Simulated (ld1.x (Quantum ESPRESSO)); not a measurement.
**Pseudopotential generation for calcium: PAW, PBEsol**

Task: generate the file, and judge it by its errors in other configurations, its logarithmic derivatives, its ghosts and its cutoff.

Program: ld1.x (Quantum ESPRESSO) 7.5. Reference atom: PBEsol, scalar-relativistic, spherical and spin-unpolarised. All values are calculated.

### Step 1. The design

Typed settings, in words:

```
element                 : calcium (Ca, Z = 20)
type                    : PAW
frozen core             : [Ne]
valence charge          : 10
reference configuration : 3s2 3p6 3d0 4s2 4p0
partial waves           : 3s (bound): rcut 1.55, rcutus 1.80 bohr; 4s (bound): rcut 1.55, rcutus 1.80 bohr; 3p (bound): rcut 1.75, rcutus 1.90 bohr; 4p (bound, empty): rcut 1.75, rcutus 1.90 bohr; 3d (bound, empty): rcut 1.15, rcutus 1.45 bohr; 3d channel at 2.6 Ry: rcut 1.15, rcutus 1.45 bohr
local potential         : all-electron potential smoothed inside 1.40 bohr (lloc = -1)
core correction         : not asked for
augmentation charge     : BESSEL, radius 1.05 bohr
```

### Step 2. Generation

Input file Ca.in:

```
 &input
   title='Ca', zed=20., rel=1, dft='PBESOL', iswitch=3,
   config='[Ar] 3d0 4s2 4p0',
   nld=3, rlderiv=2.05, eminld=-5.0, emaxld=5.0, deld=0.02
 /
 &inputp
   pseudotype=3, lpaw=.true., tm=.true., lloc=-1, rcloc=1.40,
   nlcc=.false.,
   which_augfun='BESSEL', rmatch_augfun=1.05,
   file_pseudopw='Ca.UPF', file_wfcaegen='ae.wfc', file_wfcncgen='nc.wfc', file_beta='beta', file_chi='chi', file_wfcusgen='us.wfc'
 /
6
3S  1  0   2.00   0.00  1.55  1.80  0.0
4S  2  0   2.00   0.00  1.55  1.80  0.0
3P  2  1   6.00   0.00  1.75  1.90  0.0
4P  3  1   0.00   0.00  1.75  1.90  0.0
3D  3  2   0.00   0.00  1.15  1.45  0.0
3D  3  2   0.00   2.60  1.15  1.45  0.0
 &test
   configts(1)='3s2 3p6 3d0 4s2 4p0'
 /
```

Run with:

```bash
ld1.x < Ca.in > Ca.out
```

The output, Ca.out (without the banner and most projector matrices):

```text
     Program LD1 v.7.5
     --------------------------- All-electron run ----------------------------

     Ca
     scalar relativistic calculation

     atomic number is 20.00
     dft =PBESOL   lsd =0 sic =0 latt =0  beta=0.20 tr2=1.0E-14
     Exchange-correlation= PBESOL
                           (   1   4  10   8   0   0   0)
     mesh =1169 r(mesh) =  99.90979 a.u. xmin = -7.00 dx = 0.01250
     1 Ry =  13.60569312 eV, c = 137.03599908

     n l     nl                  e(Ry)          e(Ha)          e(eV)
     1 0     1S 1( 2.00)      -289.8824      -144.9412     -3944.0511
     2 0     2S 1( 2.00)       -30.4110       -15.2055      -413.7628
     2 1     2P 1( 6.00)       -24.5832       -12.2916      -334.4710
     3 0     3S 1( 2.00)        -3.4513        -1.7257       -46.9580
     3 1     3P 1( 6.00)        -2.0543        -1.0271       -27.9495
     3 2     3D 1( 0.00)        -0.1438        -0.0719        -1.9562
     4 0     4S 1( 2.00)        -0.2767        -0.1383        -3.7646
     4 1     4P 1( 0.00)        -0.1019        -0.0509        -1.3863

     final scf error:  3.7E-15 reached in  23 iterations

     Etot =   -1358.937655 Ry,    -679.468828 Ha,  -18489.288711 eV

     Ekin =    1367.967178 Ry,     683.983589 Ha,   18612.141628 eV
     Encl =   -3229.319737 Ry,   -1614.659869 Ha,  -43937.133341 eV
     Eh   =     572.616251 Ry,     286.308126 Ha,    7790.840989 eV
     Exc  =     -70.201347 Ry,     -35.100674 Ha,    -955.137987 eV

     normalization and overlap integrals

     s(1S/1S) =  1.000000  <r> =   0.0769  <r2> =    0.0080  r(max) =   0.0506
     s(2S/2S) =  1.000000  <r> =   0.3647  <r2> =    0.1576  r(max) =   0.2987
     s(2P/2P) =  1.000000  <r> =   0.3280  <r2> =    0.1332  r(max) =   0.2477
     s(3S/3S) =  1.000000  <r> =   1.1570  <r2> =    1.5459  r(max) =   0.9918
     s(3P/3P) =  1.000000  <r> =   1.2720  <r2> =    1.9110  r(max) =   1.0427
     s(3D/3D) =  1.000000  <r> =   2.3651  <r2> =    7.8784  r(max) =   1.2735
     s(4S/4S) =  1.000000  <r> =   4.0111  <r2> =   18.4472  r(max) =   3.3763
     s(4P/4P) =  1.000000  <r> =   5.3606  <r2> =   33.4681  r(max) =   4.3897

     ------------------------ End of All-electron run ------------------------

     --------------------- Generating PAW atomic setup --------------------

      Generating local potential from pseudized AE potential:
      Matching radius rcloc =   1.4000

      Local pseudo, rcloc= 1.390 Estimated cut-off energy=    12.67 Ry

      Computing core charge for PAW:

       r > 0.61 : true rho core
       r < 0.61 : rho core = a sin(br)/r    a=  14.89  b=   4.40

      Integrated core pseudo-charge :   2.68
      Wfc-us  3S rcutus= 1.785  Estimated cut-off energy=    16.68 Ry
      Wfc-us  4S rcutus= 1.785  Estimated cut-off energy=    33.43 Ry
      Wfc-us  3P rcutus= 1.924  Estimated cut-off energy=    22.44 Ry
      Wfc-us  4P rcutus= 1.924  Estimated cut-off energy=    40.70 Ry
      Wfc-us  3D rcutus= 1.461  Estimated cut-off energy=    52.26 Ry
      Wfc-us  3D rcutus= 1.461  Estimated cut-off energy=    69.69 Ry

     Required augmentation: BESSEL   radius:    1.050000
     Suggested rho cutoff for augmentation:  89.07 Ry

     Estimated PAW energy = -131.630976 Ryd

     The PAW screened D coefficients
     5.59084     2.21224     0.00000     0.00000     0.00000     0.00000
     2.21224     0.78690     0.00000     0.00000     0.00000     0.00000
     0.00000     0.00000    -0.07488     0.23094     0.00000     0.00000
     0.00000     0.00000     0.23094     0.05750     0.00000     0.00000
     0.00000     0.00000     0.00000     0.00000    -0.38359    -0.36360
     0.00000     0.00000     0.00000     0.00000    -0.36360    -0.28942

     The PAW descreened D coefficients (US)
     0.70977    -0.21538     0.00000     0.00000     0.00000     0.00000
    -0.21538    -0.26913     0.00000     0.00000     0.00000     0.00000
     0.00000     0.00000     2.53227    -0.09793     0.00000     0.00000
     0.00000     0.00000    -0.09793    -0.26424     0.00000     0.00000
     0.00000     0.00000     0.00000     0.00000     0.48463     0.75362
     0.00000     0.00000     0.00000     0.00000     0.75362     1.13224

     ------------------- End of pseudopotential generation -------------------

     [... the all-electron block is printed once more ...]


     Computing logarithmic derivative in   2.06068
     Computing logarithmic derivative in   2.06068
     Computing the partial wave expansion
     R is outside the sphere for l=    0 j= 0.00
     R is outside the sphere for l=    0 j= 0.00
     R is outside the sphere for l=    1 j= 0.00
     R is outside the sphere for l=    1 j= 0.00
     R is outside the sphere for l=    2 j= 0.00
     R is outside the sphere for l=    2 j= 0.00

     ---------------------- Testing the pseudopotential ----------------------

     Ca
     scalar relativistic calculation

     atomic number is 20.00   valence charge is 10.00
     dft = SLA  PW   PSX  PSC   lsd =0 sic =0 latt =0  beta=0.20 tr2=1.0E-14
     mesh =1169 r(mesh) =  99.90979 xmin = -7.00 dx = 0.01250

     n l     nl             e AE (Ry)        e PS (Ry)    De AE-PS (Ry)
     1 0     3S   1( 2.00)       -3.45135       -3.45132       -0.00003
     2 1     3P   1( 6.00)       -2.05425       -2.05421       -0.00004
     3 2     3D   1( 0.00)       -0.14378       -0.14376       -0.00002
     2 0     4S   1( 2.00)       -0.27669       -0.27669       -0.00000
     3 1     4P   1( 0.00)       -0.10189       -0.10189       -0.00000

     eps = 4.7E-15  iter = 12

     Etot =   -1358.937655 Ry,    -679.468828 Ha,  -18489.288711 eV
     Etotps =  -131.630970 Ry,     -65.815485 Ha,   -1790.930589 eV

     Ekin =      89.498727 Ry,      44.749364 Ha,    1217.692217 eV
     Encl =    -207.695162 Ry,    -103.847581 Ha,   -2825.836640 eV
     Ehrt =      56.766901 Ry,      28.383451 Ha,     772.353038 eV
     Ecxc =     -70.201437 Ry,     -35.100718 Ha,    -955.139203 eV

     ---------------------- End of pseudopotential test ----------------------
```

Wall time 1.8 s (1 thread, shared host). This counts the later configuration tests of the new file too.

All-electron and pseudo partial waves u(r) = r·R(r), from the program's wave files:

```csv
r (bohr),4s AE,4s PS
0.095,-0.0107,-0.0972
0.190,0.1227,-0.1882
0.285,0.1333,-0.2674
0.380,0.0611,-0.3302
0.475,-0.0372,-0.3735
0.570,-0.1270,-0.3960
0.665,-0.1930,-0.3979
0.760,-0.2309,-0.3808
0.855,-0.2423,-0.3477
0.950,-0.2313,-0.3020
1.045,-0.2030,-0.2476
1.140,-0.1621,-0.1879
1.235,-0.1130,-0.1262
1.330,-0.0590,-0.0645
1.425,-0.0028,-0.0043
1.520,0.0535,0.0534
1.615,0.1085,0.1086
1.710,0.1610,0.1611
1.805,0.2105,0.2105
1.900,0.2564,0.2564
1.995,0.2985,0.2985
2.090,0.3368,0.3368
2.185,0.3713,0.3713
2.280,0.4022,0.4022
2.375,0.4296,0.4296
2.470,0.4536,0.4536
```

### Step 3. Configuration tests

Input file Ca.test.in:

```
 &input
   title='Ca', zed=20., rel=1, dft='PBESOL', iswitch=2,
   config='[Ar] 3d0 4s2 4p0'
 /
 &test
   file_pseudo='Ca.UPF', nconf=8,
   configts(1)='3s2 3p6 3d0 4s2 4p0',
   configts(2)='3s2 3p6 3d0 4s1 4p0',
   configts(3)='3s2 3p6 3d0 4s0 4p0',
   configts(4)='3s2 3p6 3d0 4s1.5 4p0',
   configts(5)='3s2 3p6 3d0 4s0 4p2',
   configts(6)='3s1 3p6 3d0 4s2 4p0',
   configts(7)='3s2 3p6 3d0 4s0 4p1',
   configts(8)='3s2 3p6 3d0 4s1 4p1'
 /
```

Run with:

```bash
ld1.x < Ca.test.in > Ca.test.out
```

Ca.test.out, the pseudopotential blocks:

```text
     ---------------------- Testing the pseudopotential ----------------------

     Ca
     scalar relativistic calculation

     atomic number is 20.00   valence charge is 10.00
     dft =SLA  PW   PSX  PSC   lsd =0 sic =0 latt =0  beta=0.20 tr2=1.0E-14
     mesh =1169 r(mesh) =  99.90979 xmin = -7.00 dx = 0.01250

     n l     nl             e AE (Ry)        e PS (Ry)    De AE-PS (Ry)
     1 0     3S   1( 2.00)       -3.45135       -3.45132       -0.00003
     2 1     3P   1( 6.00)       -2.05425       -2.05421       -0.00004
     3 2     3D   1( 0.00)       -0.14378       -0.14376       -0.00002
     2 0     4S   1( 2.00)       -0.27669       -0.27669       -0.00000
     3 1     4P   1( 0.00)       -0.10189       -0.10189       -0.00000

     eps = 7.3E-15  iter = 19

     Etot =   -1358.937655 Ry,    -679.468828 Ha,  -18489.288711 eV
     Etotps =  -131.630970 Ry,     -65.815485 Ha,   -1790.930585 eV

     Ekin =      89.498729 Ry,      44.749365 Ha,    1217.692243 eV
     Encl =    -207.695164 Ry,    -103.847582 Ha,   -2825.836665 eV
     Ehrt =      56.766902 Ry,      28.383451 Ha,     772.353042 eV
     Ecxc =     -70.201437 Ry,     -35.100718 Ha,    -955.139204 eV

     ---------------------- End of pseudopotential test ----------------------

     ---------------------- Testing the pseudopotential ----------------------

     Ca
     [...]
     n l     nl             e AE (Ry)        e PS (Ry)    De AE-PS (Ry)
     1 0     3S   1( 2.00)       -3.95952       -3.95939       -0.00013
     2 1     3P   1( 6.00)       -2.56021       -2.56014       -0.00006
     3 2     3D   1( 0.00)       -0.61297       -0.61291       -0.00006
     2 0     4S   1( 1.00)       -0.65724       -0.65723       -0.00001
     3 1     4P   1( 0.00)       -0.43447       -0.43446       -0.00001

     eps = 9.9E-15  iter = 18

     Etot =   -1358.474246 Ry,    -679.237123 Ha,  -18482.983708 eV
     Etotps =  -131.167550 Ry,     -65.583775 Ha,   -1784.625437 eV
     dEtot_ae =       0.463409 Ry
     dEtot_ps =       0.463420 Ry,   Delta E=      -0.000011 Ry

     [...]
     ---------------------- End of pseudopotential test ----------------------

     ---------------------- Testing the pseudopotential ----------------------

     Ca
     [...]
     n l     nl             e AE (Ry)        e PS (Ry)    De AE-PS (Ry)
     1 0     3S   1( 2.00)       -4.56368       -4.56332       -0.00036
     2 1     3P   1( 6.00)       -3.15945       -3.15929       -0.00016
     3 2     3D   1( 0.00)       -1.16697       -1.16681       -0.00016
     2 0     4S   1( 0.00)       -1.05424       -1.05420       -0.00003
     3 1     4P   1( 0.00)       -0.77324       -0.77324        0.00000

     eps = 7.0E-15  iter = 11

     Etot =   -1357.615669 Ry,    -678.807835 Ha,  -18471.302175 eV
     Etotps =  -130.308963 Ry,     -65.154481 Ha,   -1772.943760 eV
     dEtot_ae =       1.321986 Ry
     dEtot_ps =       1.322007 Ry,   Delta E=      -0.000021 Ry

     [...]
     ---------------------- End of pseudopotential test ----------------------

     ---------------------- Testing the pseudopotential ----------------------

     Ca
     [...]
     n l     nl             e AE (Ry)        e PS (Ry)    De AE-PS (Ry)
     1 0     3S   1( 2.00)       -3.69199       -3.69192       -0.00007
     2 1     3P   1( 6.00)       -2.29402       -2.29397       -0.00005
     3 2     3D   1( 0.00)       -0.36617       -0.36613       -0.00004
     2 0     4S   1( 1.50)       -0.46164       -0.46164       -0.00001
     3 1     4P   1( 0.00)       -0.26212       -0.26212       -0.00001

     eps = 8.5E-15  iter = 20

     Etot =   -1358.753655 Ry,    -679.376828 Ha,  -18486.785263 eV
     Etotps =  -131.446965 Ry,     -65.723483 Ha,   -1788.427073 eV
     dEtot_ae =       0.184000 Ry
     dEtot_ps =       0.184005 Ry,   Delta E=      -0.000005 Ry

     [...]
     ---------------------- End of pseudopotential test ----------------------

     ---------------------- Testing the pseudopotential ----------------------

     Ca
     [...]
     n l     nl             e AE (Ry)        e PS (Ry)    De AE-PS (Ry)
     1 0     3S   1( 2.00)       -3.64580       -3.64585        0.00005
     2 1     3P   1( 6.00)       -2.24549       -2.24545       -0.00004
     3 2     3D   1( 0.00)       -0.29690       -0.29687       -0.00004
     2 0     4S   1( 0.00)       -0.36297       -0.36295       -0.00002
     3 1     4P   1( 2.00)       -0.17434       -0.17433       -0.00000

     eps = 8.2E-15  iter = 32

     Etot =   -1358.574168 Ry,    -679.287084 Ha,  -18484.343218 eV
     Etotps =  -131.267488 Ry,     -65.633744 Ha,   -1785.985156 eV
     dEtot_ae =       0.363487 Ry
     dEtot_ps =       0.363482 Ry,   Delta E=       0.000005 Ry

     [...]
     ---------------------- End of pseudopotential test ----------------------

     ---------------------- Testing the pseudopotential ----------------------

     Ca
     [...]
     n l     nl             e AE (Ry)        e PS (Ry)    De AE-PS (Ry)
     1 0     3S   1( 1.00)       -4.52419       -4.52201       -0.00218
     2 1     3P   1( 6.00)       -3.09079       -3.09039       -0.00040
     3 2     3D   1( 0.00)       -1.02588       -1.02495       -0.00094
     2 0     4S   1( 2.00)       -0.80312       -0.80298       -0.00014
     3 1     4P   1( 0.00)       -0.53576       -0.53540       -0.00036

     eps = 9.1E-15  iter = 34

     Etot =   -1354.962382 Ry,    -677.481191 Ha,  -18435.202365 eV
     Etotps =  -127.656485 Ry,     -63.828242 Ha,   -1736.854954 eV
     dEtot_ae =       3.975273 Ry
     dEtot_ps =       3.974486 Ry,   Delta E=       0.000788 Ry

     [...]
     ---------------------- End of pseudopotential test ----------------------

     ---------------------- Testing the pseudopotential ----------------------

     Ca
     [...]
     n l     nl             e AE (Ry)        e PS (Ry)    De AE-PS (Ry)
     1 0     3S   1( 2.00)       -4.05265       -4.05258       -0.00007
     2 1     3P   1( 6.00)       -2.65130       -2.65122       -0.00008
     3 2     3D   1( 0.00)       -0.68737       -0.68729       -0.00008
     2 0     4S   1( 0.00)       -0.69930       -0.69927       -0.00003
     3 1     4P   1( 1.00)       -0.47752       -0.47751       -0.00001

     eps = 9.2E-15  iter = 40

     Etot =   -1358.252088 Ry,    -679.126044 Ha,  -18479.961093 eV
     Etotps =  -130.945401 Ry,     -65.472700 Ha,   -1781.602940 eV
     dEtot_ae =       0.685567 Ry
     dEtot_ps =       0.685569 Ry,   Delta E=      -0.000002 Ry

     [...]
     ---------------------- End of pseudopotential test ----------------------

     ---------------------- Testing the pseudopotential ----------------------

     Ca
     [...]
     n l     nl             e AE (Ry)        e PS (Ry)    De AE-PS (Ry)
     1 0     3S   1( 2.00)       -3.55221       -3.55223        0.00002
     2 1     3P   1( 6.00)       -2.15359       -2.15357       -0.00002
     3 2     3D   1( 0.00)       -0.22317       -0.22315       -0.00002
     2 0     4S   1( 1.00)       -0.32385       -0.32384       -0.00001
     3 1     4P   1( 1.00)       -0.14207       -0.14207       -0.00000

     eps = 7.1E-15  iter = 25

     Etot =   -1358.759338 Ry,    -679.379669 Ha,  -18486.862580 eV
     Etotps =  -131.452651 Ry,     -65.726326 Ha,   -1788.504433 eV
     dEtot_ae =       0.178317 Ry
     dEtot_ps =       0.178319 Ry,   Delta E=      -0.000001 Ry

     [...]
     ---------------------- End of pseudopotential test ----------------------
```

Energies count from the reference configuration 3s2 3p6 3d0 4s2 4p0; the error is all-electron less pseudo.

```csv
valence configuration,charge,ΔE all-electron (eV),error AE − PS (meV)
3s2 3p6 3d0 4s1 4p0,+1,6.305,-0.1
3s2 3p6 3d0 4s0 4p0,+2,17.987,-0.3
3s2 3p6 3d0 4s1.5 4p0,+0.5,2.503,-0.1
3s2 3p6 3d0 4s0 4p2,0,4.945,+0.1
3s1 3p6 3d0 4s2 4p0,+1,54.086,+11
3s2 3p6 3d0 4s0 4p1,+1,9.328,0.0
3s2 3p6 3d0 4s1 4p1,0,2.426,0.0
```

### Step 4. Logarithmic derivatives

Taken from the files of the generation run. The phase is arctan(r·u′/u) with u = r·R, unwrapped, with energies in Ry. A pole is an energy at which the radial function vanishes at the test radius. The pseudo phase is shifted by a multiple of π to meet the all-electron one at the reference energy. Levels narrower than the energy grid can be missing from the poles. Left out: p, where the overlap operator is not positive , so their phases aren't trusted. The last column is the largest difference on the grid between −1 and +1 Ry.

```tsv
channel	radius (bohr)	reference (Ry)	poles AE	poles PS	window around the reference with phases within 0.05 rad (Ry)	largest difference near zero (rad)
s	2.06	-0.28	-3.03	-3.03	the whole range	0.001
d	2.06	-0.14	0.96	0.96	the whole range	0.000
```

Phases (rad) along the scan:

```
E (Ry)    s AE    s PS    d AE    d PS
 -5.00   1.236   1.236   1.349   1.349
 -4.48   1.131   1.131   1.336   1.336
 -3.96   0.676   0.677   1.319   1.320
 -3.44  -1.274  -1.274   1.299   1.299
 -2.92  -1.607  -1.607   1.272   1.272
 -2.40  -1.706  -1.706   1.234   1.234
 -1.88  -1.766  -1.766   1.177   1.177
 -1.36  -1.816  -1.816   1.077   1.077
 -0.84  -1.869  -1.869   0.842   0.842
 -0.32  -1.934  -1.934  -0.008  -0.008
  0.20  -2.024  -2.024  -1.162  -1.162
  0.72  -2.164  -2.163  -1.496  -1.496
  1.24  -2.412  -2.411  -1.638  -1.638
  1.76  -2.885  -2.880  -1.733  -1.733
  2.28  -3.552  -3.543  -1.822  -1.822
  2.80  -4.029  -4.020  -1.931  -1.931
  3.32  -4.278  -4.271  -2.103  -2.103
  3.84  -4.416  -4.410  -2.443  -2.443
  4.36  -4.502  -4.496  -3.165  -3.166
  4.88  -4.561  -4.556  -3.904  -3.904
```

### Step 5. Cutoff and ghost test in a Bessel basis

This step uses the generator's waves and projectors in a separate script. Basis: spherical Bessel functions vanishing at 20 bohr, q² up to the cutoff; potential fixed at the reference.

No cutoffs are read. The overlap operator is not positive in p (lowest eigenvalue -0.420), so the test is not defined there. The ghost test is not conclusive.

### Step 6. Outcome

| quantity | value |
| --- | --- |
| cutoffs | not determined |
| bound ghosts | not determined |
| largest test error (AE − PS) | +11 meV, for 3s1 3p6 3d0 4s2 4p0 |
| largest phase difference near zero energy, channels read | 0.001 rad |
| lowest eigenvalue of the overlap (Bessel basis) | -0.420 (p) |

What this shows: The overlap operator is not positive definite in p, so a plane-wave run would break down once the basis is large enough. The worst unpolarised test, 3s1 3p6 3d0 4s2 4p0, is off by 11 meV on 54.1 eV; by total energies transferability rates as good. No cutoffs are read. Ghosts could not be judged. Near zero energy the phases of the channels with partial waves that could be evaluated agree within 0.001 rad.
